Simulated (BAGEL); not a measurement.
# PBE0/def2-SVP (density fitting with qzvpp-jkfit) run of SiN2H6O (SMILES N[SiH](N)O)

What is the energy change on altering one bond length of SiN2H6O at PBE0/def2-SVP (density fitting with qzvpp-jkfit)? 

The calculation is run with BAGEL 1.2.2.

### 1 The molecule

The species is SiN2H6O (10 atoms), meant as a singlet with charge 0. As SMILES, `N[SiH](N)O`. Geometry: relaxed at PBE0-D4/def2-TZVP. This is one conformer, not always the lowest.

Bond lengths: N1–Si2 1.713 Å, Si2–N3 1.706 Å, Si2–O4 1.648 Å, N1–H5 1.007 Å, N1–H6 1.007 Å, Si2–H7 1.482 Å, N3–H8 1.007 Å, N3–H9 1.006 Å, O4–H10 0.959 Å. Some angles: N1–Si2–N3 104.7°, N1–Si2–O4 106.6°, N3–Si2–O4 119.3°, N1–Si2–H7 118.9°, N3–Si2–H7 106.1°, O4–Si2–H7 102.2°, Si2–N1–H5 119.8°, Si2–N1–H6 119.6°, Si2–N3–H8 121.6°, Si2–N3–H9 120.9°.

### 2 The energy at PBE0/def2-SVP (density fitting with qzvpp-jkfit)

Contents of job.json:

```json
{ "bagel" : [

{
  "title" : "molecule",
  "basis" : "svp",
  "df_basis" : "qzvpp-jkfit",
  "angstrom" : true,
  "geometry" : [
    { "atom" : "N", "xyz" : [   -0.775500,    1.215500,   -0.137800 ] },
    { "atom" : "Si", "xyz" : [    0.492300,    0.085700,    0.087100 ] },
    { "atom" : "N", "xyz" : [   -0.248600,   -1.249800,    0.847400 ] },
    { "atom" : "O", "xyz" : [    1.206700,   -0.118300,   -1.384200 ] },
    { "atom" : "H", "xyz" : [   -0.620700,    2.036300,   -0.700200 ] },
    { "atom" : "H", "xyz" : [   -1.413200,    1.405300,    0.618200 ] },
    { "atom" : "H", "xyz" : [    1.642700,    0.459500,    0.944000 ] },
    { "atom" : "H", "xyz" : [   -1.123500,   -1.625000,    0.519700 ] },
    { "atom" : "H", "xyz" : [    0.302300,   -1.942900,    1.325300 ] },
    { "atom" : "H", "xyz" : [    0.620800,   -0.317400,   -2.116600 ] }
  ]
},
{
  "title" : "ks",
  "xc_func" : "pbe0"
},
{
  "title" : "print",
  "file" : "orbitals.molden",
  "orbitals" : true
}

]}
```

The run is started by

```console
$ BAGEL_NUM_THREADS=1 BAGEL job.json > job.out
```

What it wrote:

```text
* using 1 threads per process

  ===============================================================
  ===============================================================

  *** Geometry ***

  { "atom" : "N", "xyz" : [     -1.465483,      2.296962,     -0.260404 ] },
  { "atom" : "Si", "xyz" : [      0.930312,      0.161950,      0.164595 ] },
  { "atom" : "N", "xyz" : [     -0.469786,     -2.361780,      1.601354 ] },
  { "atom" : "O", "xyz" : [      2.280333,     -0.223555,     -2.615759 ] },
  { "atom" : "H", "xyz" : [     -1.172953,      3.848049,     -1.323186 ] },
  { "atom" : "H", "xyz" : [     -2.670561,      2.655632,      1.168229 ] },
  { "atom" : "H", "xyz" : [      3.104253,      0.868329,      1.783901 ] },
  { "atom" : "H", "xyz" : [     -2.123107,     -3.070805,      0.982091 ] },
  { "atom" : "H", "xyz" : [      0.571264,     -3.671549,      2.504454 ] },
  { "atom" : "H", "xyz" : [      1.173142,     -0.599799,     -3.999794 ] },

  Number of auxiliary basis functions:      467

  Since a DF basis is specified, we compute 2- and 3-index integrals:
    o Being stored without compression. Storage requirement is 0.030 GB

  Number of basis functions:       90
  Number of electrons      :       42

    * METHOD: MOLECULE                             0.53

  *** Kohn-Sham DFT ***

    * Removing 18562 points whose weight is below 1.00e-10
    * Grid points: 130498

  === Nuclear Repulsion ===
   186.6158375774

       - DIIS with orbital gradients will be used.

  === KS iteration (pbe0 / svp) ===
      0       -448.47487395          0.12644491           0.85
      1       -437.35410196          0.15939958           0.84
      2       -430.69778725          0.17167542           0.86
      3       -472.04158964          0.09690863           0.94
      4       -472.03919850          0.08146344           0.95
      5       -477.15940410          0.02027926           0.92
      6       -477.24247289          0.01569817           1.03
      7       -477.35738406          0.00445702           0.93
      8       -477.36640329          0.00159529           0.86
      9       -477.36716651          0.00101716           0.90
     10       -477.36765840          0.00007806           0.90
     11       -477.36766112          0.00001534           0.96
     12       -477.36766117          0.00001101           0.74
     13       -477.36766123          0.00000232           0.79
     14       -477.36766123          0.00000103           0.85
     15       -477.36766123          0.00000023           1.05
     16       -477.36766123          0.00000016           1.06
     17       -477.36766123          0.00000003           0.87
     18       -477.36766123          0.00000001           0.86
     19       -477.36766123          0.00000000           0.91
    * SCF iteration converged.

    * Permanent dipole moment:
           (    0.824851,     0.136842,     0.091480) a.u.

    * METHOD: KS                                  19.92

    * METHOD: PRINT                                0.01

  ===============================================================
```

Run time: 21 s. Hardware: 1 thread of Intel Xeon at 2.50GHz (Skylake/Cascade Lake), shared host; peak memory 0.53 GiB.

### 3 The distorted shape

Contents of dft.json:

```json
{ "bagel": [

{
  "title": "molecule",
  "basis": "svp",
  "df_basis": "qzvpp-jkfit",
  "angstrom": true,
  "geometry": [
    { "atom": "N", "xyz": [   -0.664382,    1.415795,   -0.251828 ] },
    { "atom": "Si", "xyz": [    0.603418,    0.285995,   -0.026928 ] },
    { "atom": "N", "xyz": [   -0.248600,   -1.249800,    0.847400 ] },
    { "atom": "O", "xyz": [    1.317818,    0.081995,   -1.498228 ] },
    { "atom": "H", "xyz": [   -0.509582,    2.236595,   -0.814228 ] },
    { "atom": "H", "xyz": [   -1.302082,    1.605595,    0.504172 ] },
    { "atom": "H", "xyz": [    1.753818,    0.659795,    0.829972 ] },
    { "atom": "H", "xyz": [   -1.123500,   -1.625000,    0.519700 ] },
    { "atom": "H", "xyz": [    0.302300,   -1.942900,    1.325300 ] },
    { "atom": "H", "xyz": [    0.731918,   -0.117105,   -2.230628 ] }
  ]
},
{ "title": "ks", "xc_func": "pbe0" },
{ "title": "print", "file": "orbitals.molden", "orbitals": true }

]}
```

The run is started by

```console
$ BAGEL_NUM_THREADS=1 BAGEL dft.json > dft.out
```

What it wrote:

```text
* using 1 threads per process

  ===============================================================
  ===============================================================

  *** Geometry ***

  { "atom" : "N", "xyz" : [     -1.255500,      2.675465,     -0.475886 ] },
  { "atom" : "Si", "xyz" : [      1.140295,      0.540452,     -0.050887 ] },
  { "atom" : "N", "xyz" : [     -0.469786,     -2.361780,      1.601354 ] },
  { "atom" : "O", "xyz" : [      2.490315,      0.154948,     -2.831241 ] },
  { "atom" : "H", "xyz" : [     -0.962970,      4.226552,     -1.538668 ] },
  { "atom" : "H", "xyz" : [     -2.460578,      3.034135,      0.952747 ] },
  { "atom" : "H", "xyz" : [      3.314236,      1.246832,      1.568420 ] },
  { "atom" : "H", "xyz" : [     -2.123107,     -3.070805,      0.982091 ] },
  { "atom" : "H", "xyz" : [      0.571264,     -3.671549,      2.504454 ] },
  { "atom" : "H", "xyz" : [      1.383125,     -0.221296,     -4.215276 ] },

  Number of auxiliary basis functions:      467

  Since a DF basis is specified, we compute 2- and 3-index integrals:
    o Being stored without compression. Storage requirement is 0.030 GB

  Number of basis functions:       90
  Number of electrons      :       42

    * METHOD: MOLECULE                             0.53

  *** Kohn-Sham DFT ***

    * Removing 18080 points whose weight is below 1.00e-10
    * Grid points: 130980

  === Nuclear Repulsion ===
   179.9937735178

       - DIIS with orbital gradients will be used.

  === KS iteration (pbe0 / svp) ===
      0       -444.47079114          0.11447482           0.95
      1       -387.34800046          0.15773748           0.85
      2       -431.88145032          0.14486956           0.86
      3       -463.69259134          0.08805950           0.98
      4       -472.42669977          0.06671145           0.90
      5       -477.08806155          0.02176411           0.98
      6       -477.20760211          0.01546640           0.89
      7       -477.22971316          0.01415500           0.86
      8       -477.31695666          0.00688990           0.97
      9       -477.34251456          0.00272372           0.92
     10       -477.34577406          0.00061013           1.03
     11       -477.34590897          0.00033077           0.95
     12       -477.34595809          0.00004944           0.89
     13       -477.34595892          0.00002502           0.85
     14       -477.34595906          0.00001878           0.86
     15       -477.34595924          0.00000208           0.96
     16       -477.34595924          0.00000040           0.92
     17       -477.34595924          0.00000011           0.99
     18       -477.34595924          0.00000004           0.93
     19       -477.34595924          0.00000002           0.93
     20       -477.34595924          0.00000001           0.93
    * SCF iteration converged.

    * Permanent dipole moment:
           (    0.662945,    -0.194180,     0.268739) a.u.

    * METHOD: KS                                  21.09

    * METHOD: PRINT                                0.02

  ===============================================================
```

It took 22 s on 1 thread of Intel Xeon at 2.50GHz (Skylake/Cascade Lake), shared host; peak memory 0.53 GiB.

### 4 What came out

At PBE0/def2-SVP (density fitting with qzvpp-jkfit):

```
                                                          quantity          value
                                         first shape: total energy  -477.36766 Eh
                                        first shape: dipole moment         2.14 D
                                          first shape: HOMO energy       -7.10 eV
                                          first shape: LUMO energy        1.69 eV
                                        first shape: HOMO–LUMO gap        8.79 eV
                                     distorted shape: total energy  -477.34596 Eh
                                    distorted shape: dipole moment         1.88 D
                                      distorted shape: HOMO energy       -6.41 eV
                                      distorted shape: LUMO energy        1.48 eV
                                    distorted shape: HOMO–LUMO gap        7.89 eV
energy change with the Si2–N3 bond stretched from 1.706 to 1.962 Å       0.591 eV
```

**Reading.** With the Si2–N3 bond stretched from 1.706 to 1.962 Å the energy rises by 0.59 eV (13.6 kcal/mol). The first shape isn't relaxed at this level, so the change isn't measured from a minimum.
